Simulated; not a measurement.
# ClGaH4N2: molecular dynamics, part 2 of 2

Aim: follow the molecule's vibrations and see whether its bonds hold. The start is relaxed first. Runs: 150 steps of 1 fs at constant energy, with velocities drawn for 300 K; 150 steps of 0.5 fs under a Langevin thermostat, set from 200 K to 600 K by a schedule.

RKS revPBE-D4/def2-SVP. Earlier steps stand in the parts before.

### 9 What the atoms did

The trajectory, every 8 steps (energies from step 0):

```
time (fs)  T (K)  potential energy change (meV/atom)
      0.0    175                                 0.0
      4.0    158                                -2.5
      8.0    246                                -3.0
     12.0    209                                 0.5
     16.0    210                                 0.7
     20.0    195                                 2.6
     24.0    215                                 2.1
     28.0    177                                 1.1
     32.0    180                                 3.9
     36.0    143                                10.2
     40.0    100                                14.2
     44.0    179                                14.5
     48.0    178                                10.4
     52.0    234                                12.3
     56.0    128                                16.2
     60.0    139                                14.6
     64.0    215                                16.2
     68.0    272                                21.9
     72.0    349                                18.1
     75.0    512                                13.1
```

time (fs), T (K) and a bar:
```
      0.0        175 #####
      3.5        164 ####
      6.5        212 ########
     10.0        239 ##########
     13.0        241 ##########
     16.5        219 ########
     19.5        175 #####
     23.0        224 #########
     26.0        241 ##########
     29.5        185 ######
     32.5        180 #####
     36.0        143 ###
     39.0        107 
     42.5        141 ###
     45.5        173 #####
     49.0        244 ##########
     52.0        234 #########
     55.5        139 ##
     58.5        149 ###
     62.0        203 #######
     65.0        225 #########
     68.5        283 #############
     71.5        327 ################
     75.0        512 ##############################
```

### 10 Positions and forces

Extended XYZ, with forces in eV/Å:

```xyz
8
time_fs=9.5 T=244 dE=-0.0127
Ga   -0.001   -0.007   -0.099    0.072    0.107    0.089
Cl   -0.005    0.145    2.076   -0.062   -0.084   -0.168
N     1.543    0.329   -0.981    0.927    0.060   -0.773
H     1.619    0.164   -2.005   -0.063    0.106    0.770
H     2.478    0.474   -0.566   -0.554   -0.101   -0.100
N    -1.541   -0.148   -1.068   -0.173    0.067   -0.051
H    -2.283   -0.730   -0.700   -0.432   -0.185    0.316
H    -1.537   -0.263   -2.083    0.284    0.030   -0.083
8
time_fs=19.0 T=167 dE=0.0255
Ga    0.017   -0.021   -0.097    0.133    0.252    0.078
Cl   -0.021    0.132    2.061   -0.108   -0.077    0.116
N     1.552    0.414   -0.961    0.877   -0.167   -0.913
H     1.565    0.100   -1.956    0.233    0.317    0.725
H     2.517    0.470   -0.581   -0.761   -0.156   -0.148
N    -1.498   -0.098   -1.114    0.013    0.338    1.408
H    -2.307   -0.513   -0.661   -0.368   -0.150   -0.137
H    -1.440   -0.304   -2.087   -0.020   -0.357   -1.129
8
time_fs=28.0 T=177 dE=0.0087
Ga    0.024   -0.019   -0.099    0.147    0.345   -0.360
Cl   -0.029    0.130    2.053   -0.055   -0.040    0.212
N     1.563    0.482   -0.990    0.369   -0.431   -0.263
H     1.644    0.096   -1.958    0.111    0.305    0.712
H     2.461    0.373   -0.485   -0.357   -0.025   -0.338
N    -1.473   -0.046   -1.155   -0.143    0.428    1.051
H    -2.391   -0.297   -0.798   -0.231   -0.108    0.255
H    -1.359   -0.448   -2.059    0.161   -0.475   -1.269
8
time_fs=37.5 T=102 dE=0.1084
Ga    0.020   -0.007   -0.097    0.170    0.360   -0.989
Cl   -0.050    0.126    2.043   -0.010    0.026    0.377
N     1.570    0.521   -1.004    0.934   -0.901    0.138
H     1.820    0.074   -1.924   -0.596    0.381    0.690
H     2.390    0.294   -0.403   -0.227    0.307   -0.244
N    -1.449   -0.032   -1.197   -0.043    0.099    0.147
H    -2.410   -0.044   -0.863   -0.196   -0.151    0.238
H    -1.363   -0.651   -1.999   -0.033   -0.121   -0.356
8
time_fs=47.0 T=162 dE=0.0914
Ga    0.016   -0.003   -0.088    0.326    0.339   -1.509
Cl   -0.086    0.122    2.035   -0.072    0.050    0.686
N     1.578    0.541   -0.971    0.148   -0.606    0.311
H     1.744    0.098   -1.898   -0.155    0.256    0.414
H     2.419    0.377   -0.396   -0.029    0.080   -0.213
N    -1.441   -0.028   -1.238   -0.078   -0.109    0.151
H    -2.352    0.054   -0.780   -0.190   -0.164    0.024
H    -1.494   -0.780   -1.940    0.049    0.154    0.137
8
time_fs=56.0 T=128 dE=0.1295
Ga    0.031    0.005   -0.092    0.612    0.344   -0.732
Cl   -0.136    0.120    2.033   -0.115    0.021    0.654
N     1.602    0.521   -0.918   -1.093   -0.420   -0.702
H     1.564    0.163   -1.893    0.477    0.400    0.428
H     2.534    0.533   -0.531    0.457   -0.217    0.208
N    -1.424   -0.007   -1.246   -0.956   -0.019    0.681
H    -2.294    0.060   -0.666    0.455   -0.038   -0.446
H    -1.566   -0.847   -1.820    0.163   -0.071   -0.091
8
time_fs=65.5 T=238 dE=0.1453
Ga    0.048    0.011   -0.094    0.754    0.276    0.143
Cl   -0.146    0.085    2.030   -0.100   -0.013    0.703
N     1.619    0.477   -0.860   -0.151   -0.230   -1.713
H     1.599    0.283   -1.895    0.263    0.358    1.038
H     2.570    0.485   -0.515    0.321   -0.141    0.320
N    -1.384    0.025   -1.220   -1.722   -0.474    0.390
H    -2.243   -0.047   -0.608    0.609    0.158   -0.674
H    -1.428   -0.842   -1.777    0.026    0.065   -0.206
8
time_fs=75.0 T=512 dE=0.1052
Ga    0.074    0.027   -0.083   -0.153    0.191    0.243
Cl   -0.144    0.046    2.057   -0.032   -0.044    0.383
N     1.649    0.437   -0.832    0.070    0.253   -2.476
H     1.702    0.454   -1.902   -0.029   -0.026    1.788
H     2.560    0.321   -0.434    0.818   -0.130    0.422
N    -1.353    0.045   -1.230   -0.894   -0.399    0.225
H    -2.263   -0.143   -0.737    0.783   -0.069   -0.762
H    -1.165   -0.665   -1.963   -0.564    0.224    0.176
```

On run 2: The set-point goes from 200 to 600 K in 75 fs, and the last tenth of the run averages 373 K. Such a rate, of order 10^16 K/s, is far beyond any furnace or quench, and the atoms lag the set-point. No bond forms or breaks.

### 11 Summary of results

This closing draws on all 2 parts.

| quantity | value |
| --- | --- |
| relaxation of the start | 13 moves, 1.101 eV lower |
| run 1: length | 150 steps of 1 fs |
| run 1: temperature, first and last step | 300 and 181 K |
| run 1: temperature, second half | mean 150 K, from 70 to 220 K |
| run 1: potential energy, second half | +15 meV/atom from this run's first step |
| run 1: largest change of the total energy | 1.32 meV/atom |
| run 1: bonds formed or broken | 0 |
| run 2: length | 150 steps of 0.5 fs |
| run 2: temperature, first and last step | 175 and 512 K |
| run 2: temperature, second half | mean 218 K, from 99 to 512 K |
| run 2: potential energy, second half | +15 meV/atom from this run's first step |
| run 2: bonds formed or broken | 0 |

**Reading.** Mean temperatures of the second halves: 150 K, 218 K. No bond formed or broke in any run. A run of 75 fs with 8 atoms shows the motion but fixes no equilibrium value. The nuclei move classically, without zero-point motion, which matters most for hydrogen.

Wall time of the runs with 8 atoms in the input: revPBE-D4/def2-SVP relaxation, 10 s; revPBE-D4/def2-SVP dynamics (2 runs), 91 to 92 s each. They ran on 2 threads of AMD EPYC 9R45 (Zen 5). Launch command: `dft run input.yaml --threads 2 --pin off --max-ram 3072MiB --backend cpu --events-out ev --progress --plain --runs-dir out`. Each time covers all that its run computed. The hosts were shared with other jobs. The program was a development build.
